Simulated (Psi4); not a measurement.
**CH6O2Si (SMILES C[SiH](O)O): wB97X-D/aug-cc-pVDZ (density fitting with def2-universal-jkfit, sweep point 3)**

What is the vertical ionisation energy of CH6O2Si at wB97X-D/aug-cc-pVDZ (density fitting with def2-universal-jkfit, sweep point 3)? Input form: a Python script.

The calculation is run with Psi4 1.11.

2 further runs of the same task are left out: 2 set aside as unsound or not needed. Runs told in other sessions of the task aren't counted.

### Step 1. The structure to begin with

The species is CH6O2Si (10 atoms), meant as a singlet with charge 0. SMILES: `C[SiH](O)O`. The coordinates come from a PBE0-D4/def2-TZVP relaxation. This is one conformer, not always the lowest.

Bond lengths: C1–Si2 1.852 Å, Si2–O3 1.647 Å, Si2–O4 1.646 Å, C1–H5 1.093 Å, C1–H6 1.093 Å, C1–H7 1.092 Å, Si2–H8 1.484 Å, O3–H9 0.958 Å, O4–H10 0.958 Å. Some angles: C1–Si2–O3 105.2°, C1–Si2–O4 112.8°, O3–Si2–O4 112.2°, C1–Si2–H8 113.0°, O3–Si2–H8 110.8°, O4–Si2–H8 103.1°, Si2–C1–H5 111.0°, Si2–C1–H6 110.6°, Si2–C1–H7 110.8°, Si2–O3–H9 117.2°.

### Step 2. The energy at wB97X-D/aug-cc-pVDZ (density fitting with def2-universal-jkfit, sweep point 3)

Input file calc.py:

```python
import psi4

psi4.set_memory('1600 MB')
psi4.set_num_threads(1)
psi4.core.set_output_file('psi4.out', False)

molecule = psi4.geometry("""
0 1
C     -1.293000     0.347800    -0.146400
Si     0.517500     0.180000     0.206800
O      0.650400    -1.156000     1.160800
O      1.425000     0.058500    -1.161600
H     -1.681100    -0.549800    -0.635600
H     -1.853400     0.489100     0.780800
H     -1.484400     1.203800    -0.797400
H      1.088600     1.369900     0.884700
H      1.521500    -1.366900     1.499800
H      1.192100    -0.627600    -1.788900
units angstrom
symmetry c1
""")

options = {'basis': 'aug-cc-pVDZ', 'puream': True, 'scf_type': 'df', 'dft_radial_points': 99, 'dft_spherical_points': 590, 'df_basis_scf': 'def2-universal-jkfit'}
psi4.set_options(options)

e, wfn = psi4.energy("wb97x-d", return_wfn=True)
print(f'wb97x-d energy: {e:.10f} Eh')
for k, v in sorted(psi4.core.scalar_variables().items()):
    print(f'{k:45s} {v:18.10f}')
```

Run with:

```
python calc.py
```

psi4.out:

```text
[...]
  Running in c1 symmetry.
[...]
  Nuclear repulsion =  183.964371714482013
[...]
  Multiplicity = 1
[...]
  Nalpha       = 21
  Nbeta        = 21
[...]
    Number of basis functions: 150
[...]
   @DF-RKS iter   1:  -481.31158705944875   -4.32577e-01   6.60760e-03 ADIIS/DIIS
[...]
   @DF-RKS iter   8:  -481.71774445793841   -2.06740e-07   7.59766e-07 DIIS
[...]
    Orbital Energies [Eh]
    ---------------------
    Doubly Occupied:
       1A    -66.327734     2A    -19.269892     3A    -19.269823
       4A    -10.279387     5A     -5.431557     6A     -3.778063
       7A     -3.776260     8A     -3.774484     9A     -1.119525
      10A     -1.098980    11A     -0.802402    12A     -0.659318
      13A     -0.614205    14A     -0.513622    15A     -0.503048
      16A     -0.485935    17A     -0.472310    18A     -0.465259
      19A     -0.413975    20A     -0.407727    21A     -0.384197
[...]
  @DF-RKS Final Energy:  -481.71774445793841
   => Energetics <=
    Nuclear Repulsion Energy =            183.9643717144820130
    One-Electron Energy =               -1029.5254272253146155
    Two-Electron Energy =                 396.2845068555299690
    DFT Exchange-Correlation Energy =     -32.4383180614662834
    Empirical Dispersion Energy =          -0.0028777411694482
    VV10 Nonlocal Energy =                  0.0000000000000000
    Total Energy =                       -481.7177444579384087
[...]
 Multipole Moments:
 ------------------------------------------------------------------------------------
     Multipole            Electronic (a.u.)      Nuclear  (a.u.)        Total (a.u.)
 ------------------------------------------------------------------------------------
 L = 1.  Multiply by 2.5417464519 to convert [e a0] to [Debye]
 Dipole X            :          3.2763009           -3.3620048           -0.0857039
 Dipole Y            :         -1.3188201            1.0518773           -0.2669429
 Dipole Z            :          0.1944002           -0.3355948           -0.1411945
 Magnitude           :                                                    0.3139101
[...]
```

Standard output:

```text
wb97x-d energy: -481.7177444579 Eh
CURRENT ENERGY                                   -481.7177444579
CURRENT REFERENCE ENERGY                         -481.7177444579
DD SOLVATION ENERGY                                 0.0000000000
DFT FUNCTIONAL TOTAL ENERGY                      -481.7148667168
DFT TOTAL ENERGY                                 -481.7177444579
DFT VV10 ENERGY                                     0.0000000000
DFT XC ENERGY                                     -32.4383180615
DISPERSION CORRECTION ENERGY                       -0.0028777412
GRID ELECTRONS ALPHA                               21.0000003166
GRID ELECTRONS BETA                                21.0000003166
GRID ELECTRONS TOTAL                               42.0000006332
NUCLEAR REPULSION ENERGY                          183.9643717145
ONE-ELECTRON ENERGY                             -1029.5254272253
PCM POLARIZATION ENERGY                             0.0000000000
PE ENERGY                                           0.0000000000
SCF ITERATION ENERGY                             -481.7177444579
SCF ITERATIONS                                      8.0000000000
SCF TOTAL ENERGY                                 -481.7177444579
TWO-ELECTRON ENERGY                               396.2845068555
WB97X-D DISPERSION CORRECTION ENERGY               -0.0028777412
XC GRID RADIAL POINTS                              99.0000000000
XC GRID SPHERICAL POINTS                          590.0000000000
XC GRID TOTAL POINTS                           556617.0000000000
```

Wall time 24 s (1 thread of AMD EPYC 9R45 (Zen 5), shared host); peak memory 1.3 GiB.

### Step 3. The doublet cation

Input file job.py:

```python
import psi4

psi4.set_memory('1600 MB')
psi4.set_num_threads(1)
psi4.core.set_output_file('psi4.out', False)

geom = psi4.geometry("""
1 2
C     -1.293000     0.347800    -0.146400
Si     0.517500     0.180000     0.206800
O      0.650400    -1.156000     1.160800
O      1.425000     0.058500    -1.161600
H     -1.681100    -0.549800    -0.635600
H     -1.853400     0.489100     0.780800
H     -1.484400     1.203800    -0.797400
H      1.088600     1.369900     0.884700
H      1.521500    -1.366900     1.499800
H      1.192100    -0.627600    -1.788900
symmetry c1
""")

options = {'reference': 'uks', 'puream': True, 'scf_type': 'df', 'dft_radial_points': 99, 'dft_spherical_points': 590, 'df_basis_scf': 'def2-universal-jkfit', 'maxiter': 100}
psi4.set_options(options)

energy_value = psi4.energy('wb97x-d/aug-cc-pVDZ')
print('E =', round(energy_value, 9))
```

Run with:

```
python job.py
```

psi4.out:

```text
[...]
  Running in c1 symmetry.
[...]
  Nuclear repulsion =  183.964371714482013
[...]
  Multiplicity = 2
[...]
  Nalpha       = 21
  Nbeta        = 20
[...]
    Number of basis functions: 150
[...]
   @DF-UKS iter   1:  -480.94894080142586   -6.99307e-02   6.04788e-03 ADIIS/DIIS
[...]
   @DF-UKS iter  16:  -481.31773492991965   -3.73809e-07   6.82386e-07 DIIS
[...]
   @S^2 Observed:                7.580456791E-01
[...]
    Orbital Energies [Eh]
    ---------------------
    Alpha Occupied:
       1A    -66.590540     2A    -19.530042     3A    -19.512466
       4A    -10.540795     5A     -5.693564     6A     -4.040116
       7A     -4.038058     8A     -4.037291     9A     -1.366821
      10A     -1.340769    11A     -1.055994    12A     -0.903228
      13A     -0.851535    14A     -0.766958    15A     -0.748525
      16A     -0.722014    17A     -0.715185    18A     -0.708187
      19A     -0.668021    20A     -0.654612    21A     -0.646114
    Alpha Virtual:
      22A     -0.114435    23A     -0.100017    24A     -0.090897
      25A     -0.075930    26A     -0.053924    27A     -0.052804
[...]
  @DF-UKS Final Energy:  -481.31773492991965
   => Energetics <=
    Nuclear Repulsion Energy =            183.9643717144820130
    One-Electron Energy =               -1019.1656445610641413
    Two-Electron Energy =                 386.1232104889373318
    DFT Exchange-Correlation Energy =     -32.2367948311053922
    Empirical Dispersion Energy =          -0.0028777411694482
    VV10 Nonlocal Energy =                  0.0000000000000000
    Total Energy =                       -481.3177349299196521
  UHF NO Occupations:
  HONO-2 :   19  A 1.9987913
  HONO-1 :   20  A 1.9981319
[...]
 Multipole Moments:
 ------------------------------------------------------------------------------------
     Multipole            Electronic (a.u.)      Nuclear  (a.u.)        Total (a.u.)
 ------------------------------------------------------------------------------------
 L = 1.  Multiply by 2.5417464519 to convert [e a0] to [Debye]
 Dipole X            :          2.8799009           -3.3620048           -0.4821039
 Dipole Y            :         -0.8372410            1.0518773            0.2146362
 Dipole Z            :          0.2155205           -0.3355948           -0.1200743
 Magnitude           :                                                    0.5412122
[...]
```

The script printed:

```text
E = -481.31773493
```

Wall time 65 s (1 thread of AMD EPYC 9R45 (Zen 5), shared host); peak memory 1.3 GiB.

### Step 4. What came out

Level: wB97X-D/aug-cc-pVDZ (density fitting with def2-universal-jkfit, sweep point 3).

| quantity | value |
| --- | --- |
| singlet CH6O2Si: total energy | -481.71774 Eh |
| singlet CH6O2Si: dipole moment | 0.80 D |
| singlet CH6O2Si: HOMO energy | -10.45 eV |
| singlet CH6O2Si: LUMO energy | 0.86 eV |
| singlet CH6O2Si: HOMO–LUMO gap | 11.32 eV |
| singlet CH6O2Si: dispersion energy | -7.56 kJ/mol |
| doublet cation: total energy | -481.31773 Eh |
| doublet cation: HOMO energy (highest over α and β) | -16.95 eV |
| doublet cation: LUMO energy (lowest over α and β) | -11.33 eV |
| doublet cation: dispersion energy | -7.56 kJ/mol |
| doublet cation: ⟨S²⟩ | 0.758 |
| vertical ionisation energy (to the doublet cation) | 10.885 eV |

**Reading.** The vertical ionisation energy comes to 10.88 eV (1050 kJ/mol). The negative HOMO energy of the first species, 10.45 eV, lies 0.43 eV below that difference.
